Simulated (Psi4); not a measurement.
**AuF (SMILES [F][Au]): MN15/def2-QZVP (core potential, sweep point 5)**

Aim: the vertical singlet–triplet gap of AuF at MN15/def2-QZVP (core potential, sweep point 5), from 2 runs. 

The results are computed with Psi4 1.11.

**1. The structure to begin with**

The species is AuF (2 atoms), meant as a singlet with charge 0. SMILES: `[F][Au]`. The coordinates come from a PBE0-D4/def2-TZVP relaxation.

Bond lengths: F1–Au2 1.939 Å.

**2. A single-point energy at MN15/def2-QZVP (core potential, sweep point 5)**

calc.in

```
memory 1.6 GB

molecule m {
  F      1.58680303    -0.61812942     0.78480326
  Au    -1.53124508     0.50455688    -0.77724436
  units bohr
  symmetry c1
}

set basis def2-QZVP
set puream true
set scf_type pk
set dft_radial_points 99
set dft_spherical_points 590

e_tot = energy('mn15')
```

The run is started by

```sh
$ psi4 -n 1 calc.in calc.out
```

calc.out:

```text
[...]
    !!!  WARNING: ECP capability is in beta. Please check occupations closely.  !!!
[...]
  Running in c1 symmetry.
[...]
  Nuclear repulsion =   46.674225269671112
[...]
  Multiplicity = 1
[...]
  Nalpha       = 14
  Nbeta        = 14
[...]
    Number of basis functions: 129
[...]
   @RKS iter   1:  -235.15346485423686   -4.03162e-01   5.99118e-03 ADIIS/DIIS
[...]
   @RKS iter  10:  -235.31887853766494   -9.34782e-08   3.37429e-07 DIIS
[...]
    Orbital Energies [Eh]
    ---------------------
    Doubly Occupied:
       1A    -24.292721     2A     -4.154163     3A     -2.365668
       4A     -2.352969     5A     -2.352969     6A     -1.130538
       7A     -0.488200     8A     -0.452441     9A     -0.452440
      10A     -0.378436    11A     -0.378436    12A     -0.355346
      13A     -0.355346    14A     -0.341403
[...]
  @RKS Final Energy:  -235.31887853766494
   => Energetics <=
    Nuclear Repulsion Energy =             46.6742252696711120
    One-Electron Energy =                -471.0247676839703672
    Two-Electron Energy =                 202.3950126862486059
    DFT Exchange-Correlation Energy =     -13.3633488096143171
    Empirical Dispersion Energy =           0.0000000000000000
    VV10 Nonlocal Energy =                  0.0000000000000000
    Total Energy =                       -235.3188785376649435
[...]
 Multipole Moments:
 ------------------------------------------------------------------------------------
     Multipole            Electronic (a.u.)      Nuclear  (a.u.)        Total (a.u.)
 ------------------------------------------------------------------------------------
 L = 1.  Multiply by 2.5417464519 to convert [e a0] to [Debye]
 Dipole X            :         -0.0000001            0.0000000           -0.0000001
 Dipole Y            :         -0.0000000           -0.0000000           -0.0000000
 Dipole Z            :        -25.6125260           23.9489872           -1.6635388
 Magnitude           :                                                    1.6635388
[...]
```

It took 12 s on 1 thread of AMD EPYC 9R45 (Zen 5), shared host; peak memory 0.87 GiB.

**3. The triplet at the same level**

job.inp

```
memory 1600 mb

molecule mol {
  0 3
  F      1.58680303    -0.61812942     0.78480326
  Au    -1.53124508     0.50455688    -0.77724436
  units bohr
  symmetry c1
}

set basis def2-QZVP
set reference uks
set puream true
set scf_type pk
set dft_radial_points 99
set dft_spherical_points 590
set maxiter 150

E = energy("mn15")
```

The run is started by

```sh
$ psi4 -i job.inp -o job.out -n 1
```

job.out:

```text
[...]
    !!!  WARNING: ECP capability is in beta. Please check occupations closely.  !!!
[...]
  Running in c1 symmetry.
[...]
  Nuclear repulsion =   46.674225269671112
[...]
  Multiplicity = 3
[...]
  Nalpha       = 15
  Nbeta        = 13
[...]
    Number of basis functions: 129
[...]
   @UKS iter   1:  -235.11898982005184   -3.68687e-01   5.87202e-03 DIIS/ADIIS
[...]
   @UKS iter  10:  -235.25099390343152   -2.15441e-07   7.77522e-07 DIIS
[...]
   @S^2 Observed:                2.004647124E+00
[...]
    Orbital Energies [Eh]
    ---------------------
    Alpha Occupied:
       1A    -24.302974     2A     -4.217715     3A     -2.432094
       4A     -2.414017     5A     -2.413945     6A     -1.154010
       7A     -0.542438     8A     -0.486470     9A     -0.486440
      10A     -0.439092    11A     -0.439092    12A     -0.401438
      13A     -0.392383    14A     -0.392358    15A     -0.280223
    Alpha Virtual:
      16A     -0.008057    17A     -0.008028    18A      0.044089
      19A      0.093494    20A      0.109500    21A      0.109517
      22A      0.158110    23A      0.304547    24A      0.304547
      25A      0.324989    26A      0.330468    27A      0.330483
[...]
  @UKS Final Energy:  -235.25099390343152
   => Energetics <=
    Nuclear Repulsion Energy =             46.6742252696711120
    One-Electron Energy =                -469.9812891874172465
    Two-Electron Energy =                 201.3812622942898258
    DFT Exchange-Correlation Energy =     -13.3251922799752140
    Empirical Dispersion Energy =           0.0000000000000000
    VV10 Nonlocal Energy =                  0.0000000000000000
    Total Energy =                       -235.2509939034315209
[...]
 Multipole Moments:
 ------------------------------------------------------------------------------------
     Multipole            Electronic (a.u.)      Nuclear  (a.u.)        Total (a.u.)
 ------------------------------------------------------------------------------------
 L = 1.  Multiply by 2.5417464519 to convert [e a0] to [Debye]
 Dipole X            :         -0.0000877            0.0000000           -0.0000877
 Dipole Y            :         -0.0000413           -0.0000000           -0.0000413
 Dipole Z            :        -24.7925206           23.9489872           -0.8435334
 Magnitude           :                                                    0.8435334
[...]
```

Wall time 18 s (1 thread of AMD EPYC 9R45 (Zen 5), shared host); peak memory 0.87 GiB.

**4. What came out**

Level: MN15/def2-QZVP (core potential, sweep point 5).

| quantity | value |
| --- | --- |
| singlet: total energy | -235.31888 Eh |
| singlet: dipole moment | 4.23 D |
| singlet: HOMO energy | -9.29 eV |
| singlet: LUMO energy | -3.50 eV |
| singlet: HOMO–LUMO gap | 5.79 eV |
| triplet: total energy | -235.25099 Eh |
| triplet: dipole moment | 2.14 D |
| triplet: HOMO energy (highest over α and β) | -7.63 eV |
| triplet: LUMO energy (lowest over α and β) | -5.69 eV |
| triplet: ⟨S²⟩ | 2.005 |
| vertical energy of the triplet above the singlet | 1.847 eV |

In words: At this shape the triplet lies 1.85 eV (178 kJ/mol) above the singlet.
